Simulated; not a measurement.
# CdHg3O4: the cost of one run

Program: an electronic-structure code. Level of theory: DFT PBE, scalar-relativistic, plane waves, PAW. These are calculated values, not measurements.

1 further run of the same task is left out (set aside as unsound or not needed).

**1. Starting point**

The structure is tetragonal, space group P4/mmm (No. 123). The conventional cell has a = 3.435 Å, b = 3.435 Å, c = 9.893 Å, α = 90.00°, β = 90.00°, γ = 90.00°. Around Cd (site symmetry 4/mmm) lie 6 O at 2.39 to 2.43 Å. Around Hg (site symmetry 4mm) lie 6 O at 2.43 to 2.50 Å. Around Hg (site symmetry 4/mmm) lie 6 O at 2.43 to 2.55 Å. O (site symmetry 4/mmm) is surrounded by 4 Cd at 2.43 Å and 2 Hg at 2.44 Å. O (site symmetry 4mm) has 1 Cd at 2.39 Å and 5 Hg at 2.43 to 2.55 Å as nearest neighbours. Around O (site symmetry 4/mmm) lie 6 Hg at 2.43 to 2.50 Å.

As a file:

```cif
data_structure
_symmetry_space_group_name_H-M 'P4/mmm'
_symmetry_Int_Tables_number 123
_cell_length_a 3.4352
_cell_length_b 3.4352
_cell_length_c 9.8925
_cell_angle_alpha 90.000
_cell_angle_beta 90.000
_cell_angle_gamma 90.000
_cell_volume 116.74
loop_
_atom_site_label
_atom_site_type_symbol
_atom_site_symmetry_multiplicity
_atom_site_Wyckoff_symbol
_atom_site_fract_x
_atom_site_fract_y
_atom_site_fract_z
_atom_site_occupancy
Cd1 Cd 1 d 0.50000 0.50000 0.50000 1
Hg1 Hg 2 g 0.00000 0.00000 0.74681 1
Hg2 Hg 1 c 0.50000 0.50000 0.00000 1
O1 O 1 b 0.00000 0.00000 0.50000 1
O2 O 2 h 0.50000 0.50000 0.25818 1
O3 O 1 a 0.00000 0.00000 0.00000 1
```

The cell was relaxed beforehand at this level, from a generated guess; it needn't be the stable form of this composition. At a tolerance of 0.05 Å it has space group P4/mmm (No. 123); it has 14.59 Å³/atom, an uncorrected energy of -0.34 eV/atom over the elements.

**2. Static run: bands, density of states and charges**

Input file input.yaml:

```yaml
crystal:
  lattice:
    - [3.4351857071, 0.0, 0.0]
    - [0.0, 3.4351857071, 0.0]
    - [0.0, 0.0, 9.8925226214]
  atoms:
    - { symbol: Cd, position: [0.5, 0.5, 0.5] }
    - { symbol: Hg, position: [0.0, 0.0, 0.7468102562] }
    - { symbol: Hg, position: [0.0, 0.0, 0.2531897438] }
    - { symbol: Hg, position: [0.5, 0.5, 0.0] }
    - { symbol: O, position: [0.0, 0.0, 0.5] }
    - { symbol: O, position: [0.5, 0.5, 0.2581830584] }
    - { symbol: O, position: [0.0, 0.0, 0.0] }
    - { symbol: O, position: [0.5, 0.5, 0.7418169416] }
basis:
  ecutwfc: 420
kpoints:
  mp_grid: { grid: [12, 12, 4] }
  band_path:
    path:
      - [[0.0, 0.0, 0.0], [0.0, 0.5, 0.0], [0.5, 0.5, 0.0], [0.0, 0.0, 0.0], [0.0, 0.0, 0.5], [0.0, 0.5, 0.5], [0.5, 0.5, 0.5], [0.0, 0.0, 0.5]]
      - [[0.0, 0.5, 0.0], [0.0, 0.5, 0.5]]
      - [[0.5, 0.5, 0.0], [0.5, 0.5, 0.5]]
    npoints: 14
hamiltonian:
  xc: pbe
scf:
  occupations: { method: gaussian, width: 0.1 }
  n_extra_bands: 20
output:
  forces: true
  stress: true
  eigenvalues: true
  populations: true
  dos: { projected: true, de: 0.02, nscf_kmesh: { grid: [15, 15, 5] } }
  bader: true
```

Command:

```sh
> dft run input.yaml --threads 1 --pin off --max-ram 2560MiB --backend cpu --events-out ev --progress --plain --runs-dir out
```

What time and memory should one allow on 1 thread of Arm Neoverse V1, shared host?

About 2.4 min, with a peak of 0.91 GiB.
